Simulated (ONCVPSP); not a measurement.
# Phosphorus: generating and testing an ONCV potential

Do these settings give a usable potential? It is generated, then checked for transferability, scattering, ghosts and hardness.

The numbers are computed with ONCVPSP 4.0.1.1 (patched build) (LDA (Perdew-Wang 92), scalar-relativistic, spin-unpolarised reference atom).

### 1 Starting point

The settings as typed:

```json
{"element": "phosphorus (P, Z = 15)", "type": "optimised norm-conserving Vanderbilt (ONCV)", "frozen core": "[Ne]", "valence charge": "5", "reference configuration": "3s2 3p3", "partial waves": "3s: rc 1.55 bohr, ncon 3, nbas 7, qcut 3.2 1/bohr, 2 projectors, debl 3.7 Ha; 3p: rc 1.70 bohr, ncon 4, nbas 8, qcut 4.6 1/bohr, 2 projectors, debl 2.2 Ha; d scattering state at 0.15 Ha: rc 1.65 bohr, ncon 4, nbas 7, qcut 5.7 1/bohr, 2 projectors, debl 3 Ha", "local potential": "polynomial inside 1.15 bohr (lpopt 5, dvloc0 6 Ha)", "core correction": "not asked for"}
```

The outer shells as boxes (Hund's rule for the drawing; the calculation is spin-unpolarised):

```
[Ne] core
3s [↑↓]
3p [↑ ][↑ ][↑ ]
```

The nodes and maxima of the atom's own shells, from an earlier all-electron run, set the scale for the radii.

All-electron outer shells of the reference configuration (LDA (PZ), scalar-relativistic, ld1.x):

| shell | level (eV) | outermost node (bohr) | outermost maximum (bohr) |
| --- | --- | --- | --- |
| 2s | -173.14 | 0.14 | 0.42 |
| 2p | -124.52 | – | 0.35 |
| 3s | -14.02 | 0.66 | 1.56 |
| 3p | -5.60 | 0.64 | 1.83 |

### 2 Generation

P.dat

```
# ATOM AND REFERENCE CONFIGURATION
# atsym  z   nc   nv     iexc    psfile
  P 15.00    3    2  -001012      upf
#
#   n    l    f
    1    0    2.00
    2    0    2.00
    2    1    6.00
    3    0    2.00
    3    1    3.00
#
# PSEUDOPOTENTIAL AND OPTIMIZATION
# lmax
    2
#
#   l,   rc,      ep,       ncon, nbas, qcut
    0    1.55    0.00    3    7    3.20
    1    1.70    0.00    4    8    4.60
    2    1.65    0.15    4    7    5.70
#
# LOCAL POTENTIAL
# lloc, lpopt,  rc(5),   dvloc0
    4    5    1.15    6.00
#
# VANDERBILT-KLEINMAN-BYLANDER PROJECTORs
# l, nproj, debl
    0    2    3.70
    1    2    2.20
    2    2    3.00
#
# MODEL CORE CHARGE
# icmod, fcfact, rcfact
    0    0.00    0.00
#
# LOG DERIVATIVE ANALYSIS
# epsh1, epsh2, depsh
   -2.00    5.00    0.02
#
# OUTPUT GRID
# rlmax, drl
    6.00    0.01
#
# TEST CONFIGURATIONS
# ncnf
    4
# nvcnf
#   n    l    f
    2
    3    0    2.00
    3    1    2.00
#
    2
    3    0    2.00
    3    1    1.00
#
    2
    3    0    2.00
    3    1    0.00
#
    2
    3    0    2.00
    3    1    2.50
#
```

On the command line:

```
$ oncvpsp.x < P.dat > P.out
```

Output in P.out (without the consistency checks and plot data):

```text
ONCVPSP  (Optimized Norm-Conservinng Vanderbilt PSeudopotential)
scalar-relativistic version 4.0.1.1, modified

#   n    l    f        energy (Ha)
    1    0    2.00    -7.6293864E+01
    2    0    2.00    -6.3630301E+00
    2    1    6.00    -4.5759359E+00
    3    0    2.00    -5.1509877E-01
    3    1    3.00    -2.0567720E-01

Reference configufation results
  iterations    23
  all-electron total energy (Ha)   -3.40788524D+02

Begin loop to  construct optimized pseudo wave functions
and semi-local pseudopoentials for all angular momenta

   Wellstate for l =  0  n =  5
     eigenvalue =   3.1849
     asymptotic potential =   3.6849
     half-point radius =  2.9920

Calculating optimized projector #   1

 for l=   0

    Fraction of norm inside rc  0.354667
    Optimizing pswf for qcut=   3.21 a_B^-1,  ecut=   5.14 Ha
    Residual kinetic energy error=  1.33D-02 Ha

    Energy error per electron        Cutoff
         Ha          eV             Ha
         0.01000     0.27211        5.72
         0.00100     0.02721       46.10
         0.00010     0.00272       75.72

Calculating optimized projector #   2

 for l=   0

    Fraction of norm inside rc  0.100328
    Optimizing pswf for qcut=   3.21 a_B^-1,  ecut=   5.14 Ha
    Residual kinetic energy error=  1.40D-01 Ha

    Energy error per electron        Cutoff
         Ha          eV             Ha
         0.01000     0.27211       14.84
         0.00100     0.02721       39.46
         0.00010     0.00272       68.28
         0.00001     0.00027       84.22

   Wellstate for l =  1  n =  5
     eigenvalue =   1.9943
     asymptotic potential =   2.4943
     half-point radius =  3.9623

Calculating optimized projector #   1

 for l=   1

    Fraction of norm inside rc  0.284277
    Optimizing pswf for qcut=   4.60 a_B^-1,  ecut=  10.60 Ha
    Residual kinetic energy error=  1.05D-04 Ha

    Energy error per electron        Cutoff
         Ha          eV             Ha
         0.01000     0.27211        3.06
         0.00100     0.02721        4.60
         0.00010     0.00272       10.80
         0.00001     0.00027       51.60

Calculating optimized projector #   2

 for l=   1

    Fraction of norm inside rc  0.117807
    Optimizing pswf for qcut=   4.60 a_B^-1,  ecut=  10.60 Ha
    Residual kinetic energy error=  3.63D-04 Ha

    Energy error per electron        Cutoff
         Ha          eV             Ha
         0.01000     0.27211        4.92
         0.00100     0.02721        6.11
         0.00010     0.00272       27.50
         0.00001     0.00027       88.15

   Wellstate for l =  2  n =  3
     eigenvalue =   0.1500
     asymptotic potential =   0.6500
     half-point radius =  7.7215

   Wellstate for l =  2  n =  5
     eigenvalue =   3.1500
     asymptotic potential =   3.6500
     half-point radius =  3.3076

Calculating optimized projector #   1

 for l=   2

    Fraction of norm inside rc  0.071231
    Optimizing pswf for qcut=   5.70 a_B^-1,  ecut=  16.27 Ha
    Residual kinetic energy error=  2.90D-04 Ha

    Energy error per electron        Cutoff
         Ha          eV             Ha
         0.01000     0.27211        7.40
         0.00100     0.02721       13.32
         0.00010     0.00272       27.92
         0.00001     0.00027       58.39

Calculating optimized projector #   2

 for l=   2

    Fraction of norm inside rc  0.149144
    Optimizing pswf for qcut=   5.70 a_B^-1,  ecut=  16.27 Ha
    Residual kinetic energy error=  2.78D-02 Ha

    Energy error per electron        Cutoff
         Ha          eV             Ha
         0.01000     0.27211       19.16
         0.00100     0.02721       42.65
         0.00010     0.00272       76.55
         0.00001     0.00027       86.65

Construct Vanderbilt / Kleinmman-Bylander projectors

B matrix Hermiticity error, ll=   0
   1   2   -2.1273E-04

  Orthonormal projector coefficients  5.9694E+00  2.3338E+00

B matrix Hermiticity error, ll=   1
   1   2   -8.9707E-05

  Orthonormal projector coefficients  1.3747E+00  5.0220E-01

B matrix Hermiticity error, ll=   2
   1   2   -4.4380E-05

  Orthonormal projector coefficients -5.0604E+00 -1.3030E+00

Pseudoatom total energy   -6.412576

Diagnostic tests using Vanderbilt-Kleinman-Bylander pseudopotentials
  1 or more projectors used as specified by nproj input data

   l    rcore       rmatch      e in        delta e   norm test  slope test

   0   1.5539967   1.6011794  -0.5150988   0.0001144   1.0000999   1.0046692
   0   1.5539967   1.6011794   3.1849012  -0.0000441   1.0003052   1.0003052

   1   1.7100854   1.7620073  -0.2056772   0.0000001   1.0000238   0.9999822
   1   1.7100854   1.7620073   1.9943228   0.0000008   1.0001651   1.0001651

   2   1.6596935   1.7100854   0.1500000   0.0000066   1.0000305   1.0000305
   2   1.6596935   1.7100854   3.1500000   0.0000138   1.0001482   1.0001482

 Testing for bound ghosts
   n   l    E NL Schr. Eq   E Basis Diag.   E Cutoff

   1   0       -0.514984       -0.507484     77.26

   2   1       -0.205677       -0.189292    102.85

 Testing for highly-localized positive-energy ghosts
       l    <radius>/rc     E Basis Diag.   E Cutoff

       0        0.993992        8.176672     77.26  WARNING - GHOST(+)

Test configuration 0

   n   l     f        eae           eps        diff
   1   0  2.0000  -76.29386425
   2   0  2.0000   -6.36303011
   2   1  6.0000   -4.57593588
   3   0  2.0000   -0.51509877   -0.51498434    1.14D-04
   3   1  3.0000   -0.20567720   -0.20567706    1.43D-07

    Total energies and differences
      AE_ref= -3.40788524D+02  AE_tst= -3.40788524D+02  dif=  0.00D+00
      PS_ref= -6.41257553D+00  PS_tst= -6.41257553D+00  dif= -2.66D-15
      PSP excitation error=  2.66D-15

Test configuration 1

   n   l     f        eae           eps        diff
   1   0  2.0000  -76.69251467
   2   0  2.0000   -6.75345393
   2   1  6.0000   -4.96718825
   3   0  2.0000   -0.85702788   -0.85649335    5.35D-04
   3   1  2.0000   -0.52553780   -0.52514353    3.94D-04

    Total energies and differences
      AE_ref= -3.40788524D+02  AE_tst= -3.40427834D+02  dif=  3.61D-01
      PS_ref= -6.41257553D+00  PS_tst= -6.05199689D+00  dif=  3.61D-01
      PSP excitation error=  1.12D-04

Test configuration 2

   n   l     f        eae           eps        diff
   1   0  2.0000  -77.18409326
   2   0  2.0000   -7.22761437
   2   1  6.0000   -5.44299769
   3   0  2.0000   -1.24992856   -1.24768189    2.25D-03
   3   1  1.0000   -0.89633635   -0.89419805    2.14D-03

    Total energies and differences
      AE_ref= -3.40788524D+02  AE_tst= -3.39720632D+02  dif=  1.07D+00
      PS_ref= -6.41257553D+00  PS_tst= -5.34585258D+00  dif=  1.07D+00
      PSP excitation error=  1.17D-03

Test configuration 3

   n   l     f        eae           eps        diff
   1   0  2.0000  -77.75925623
   2   0  2.0000   -7.77448493
   2   1  6.0000   -5.99247477
   3   0  2.0000   -1.68103356   -1.67408351    6.95D-03

    Total energies and differences
      AE_ref= -3.40788524D+02  AE_tst= -3.38622218D+02  dif=  2.17D+00
      PS_ref= -6.41257553D+00  PS_tst= -4.25159380D+00  dif=  2.16D+00
      PSP excitation error=  5.32D-03

Test configuration 4

   n   l     f        eae           eps        diff
   1   0  2.0000  -76.48065564
   2   0  2.0000   -6.54673647
   2   1  6.0000   -4.75996336
   3   0  2.0000   -0.67861524   -0.67838412    2.31D-04
   3   1  2.5000   -0.35827485   -0.35817269    1.02D-04

    Total energies and differences
      AE_ref= -3.40788524D+02  AE_tst= -3.40648212D+02  dif=  1.40D-01
      PS_ref= -6.41257553D+00  PS_tst= -6.27227474D+00  dif=  1.40D-01
      PSP excitation error=  1.10D-05
```

It took 3.8 s on 1 thread of Neoverse-N1, shared host.

All-electron and pseudo partial waves u(r) = r·R(r), from the program's wave files:

```csv
r (bohr),3s AE,3s PS,3p AE,3p PS
0.085,0.1594,0.0395,-0.1068,0.0042
0.170,-0.1013,0.0781,-0.2364,0.0165
0.255,-0.3064,0.1160,-0.2970,0.0365
0.340,-0.3803,0.1544,-0.2899,0.0635
0.425,-0.3463,0.1956,-0.2349,0.0970
0.510,-0.2444,0.2409,-0.1515,0.1363
0.595,-0.1072,0.2903,-0.0542,0.1807
0.680,0.0419,0.3421,0.0471,0.2289
0.765,0.1881,0.3940,0.1461,0.2795
0.850,0.3225,0.4444,0.2387,0.3309
0.935,0.4404,0.4938,0.3227,0.3818
1.020,0.5399,0.5440,0.3971,0.4314
1.105,0.6207,0.5969,0.4614,0.4788
1.190,0.6839,0.6519,0.5161,0.5231
1.275,0.7307,0.7052,0.5613,0.5632
1.360,0.7630,0.7498,0.5979,0.5979
1.445,0.7825,0.7792,0.6264,0.6262
1.530,0.7910,0.7909,0.6477,0.6476
1.615,0.7903,0.7903,0.6626,0.6626
1.700,0.7821,0.7820,0.6718,0.6718
1.785,0.7676,0.7675,0.6761,0.6760
1.870,0.7482,0.7481,0.6760,0.6760
1.955,0.7250,0.7249,0.6724,0.6723
2.040,0.6989,0.6989,0.6656,0.6656
2.125,0.6709,0.6709,0.6562,0.6562
2.210,0.6415,0.6415,0.6447,0.6447
```

### 3 Transferability, from the output's test configurations

The tests as a table, with energies relative to 3s2 3p3.

```csv
valence configuration,charge,ΔE all-electron (eV),error AE − PS (meV)
3s2 3p2,+1,9.815,+3.0
3s2 3p1,+2,29.059,+32
3s2 3p0,+3,58.948,+145
3s2 3p2.5,+0.5,3.818,+0.3
```

### 4 Logarithmic derivatives

Taken from the files of the generation run. The phase is arctan(r·R′/R) of the radial function R, unwrapped, with energies in Ha. A pole is an energy at which the radial function vanishes at the test radius. The pseudo phase is shifted by a multiple of π to meet the all-electron one at the reference energy. Levels narrower than the energy grid can be missing from the poles. The last column is the largest difference on the grid between −0.5 and +0.5 Ha.

| channel | radius (bohr) | reference (Ha) | poles AE | poles PS | window around the reference with phases within 0.05 rad (Ha) | largest difference near zero (rad) |
| --- | --- | --- | --- | --- | --- | --- |
| s | 1.57 | -0.52 | 2.34 | 2.33 | the whole range | 0.000 |
| p | 1.73 | -0.21 | 1.96 | 1.96 | below 4.3 | 0.000 |
| d | 1.68 | 0.15 | 2.37 | 2.37 | the whole range | 0.000 |

Phases (rad) along the scan:

```csv
E (Ha),s AE,s PS,p AE,p PS
-1.98,0.775,0.770,1.054,1.052
-1.62,0.527,0.524,0.939,0.937
-1.26,0.136,0.134,0.747,0.744
-0.90,-0.358,-0.358,0.396,0.395
-0.54,-0.771,-0.771,-0.177,-0.178
-0.18,-1.038,-1.038,-0.739,-0.739
0.18,-1.204,-1.204,-1.076,-1.076
0.54,-1.314,-1.314,-1.265,-1.265
0.90,-1.391,-1.392,-1.381,-1.381
1.26,-1.450,-1.451,-1.461,-1.462
1.62,-1.497,-1.497,-1.522,-1.523
1.98,-1.536,-1.537,-1.573,-1.573
2.34,-1.571,-1.571,-1.620,-1.620
2.70,-1.603,-1.603,-1.666,-1.666
3.06,-1.634,-1.634,-1.716,-1.717
3.42,-1.666,-1.666,-1.777,-1.780
3.78,-1.700,-1.701,-1.858,-1.868
4.14,-1.739,-1.740,-1.985,-2.012
4.50,-1.785,-1.790,-2.217,-2.304
4.86,-1.844,-1.858,-2.719,-2.986
```

### 5 Convergence and ghost test

Read off the output, the cutoffs (Ha) at which the residual kinetic energy of the hardest occupied pseudo-wave falls to 1 and 0.1 mHa per electron: 46 Ha and 76 Ha.

The program's own ghost test: no bound ghost flagged; GHOST(+) flagged for s at 222.5 eV.

Cutoff (Ha) at which the first wave of each channel reaches a given error (Ha per electron):

```csv
error,s,p,d
1.0e-02,5.7,3.1,7.4
3.2e-03,15.1,3.7,10.5
1.0e-03,46.1,4.6,13.3
3.2e-04,55.2,6.4,16.2
1.0e-04,75.7,10.8,27.9
3.2e-05,104.4,20.9,51.3
```

### 6 Outcome

| quantity | value |
| --- | --- |
| cutoffs for 1 and 0.1 mHa per electron, occupied waves | 46 Ha and 76 Ha |
| bound ghosts | none found |
| GHOST(+) flags | s at 222 eV |
| largest test error (AE − PS) | +145 meV, for 3s2 3p0 |
| largest phase difference near zero energy, channels read | 0.000 rad |

**Reading.** The worst unpolarised test, 3s2 3p0, is off by 145 meV on 58.9 eV; by total energies transferability rates as fair for so large an energy. That test lies far up in energy; among those under 40 eV, nearer to bonding, the largest error is 32 meV. The potential is hard: the looser tolerance needs 46 Ha. At the looser tolerance the 3s wave is the slowest; 3p needs 5 Ha. No bound ghost shows below the valence levels. Near zero energy the phases of the channels with partial waves agree within 0.001 rad. The program also flags highly localised states, GHOST(+) (s). All of this concerns the isolated atom, not yet a solid.
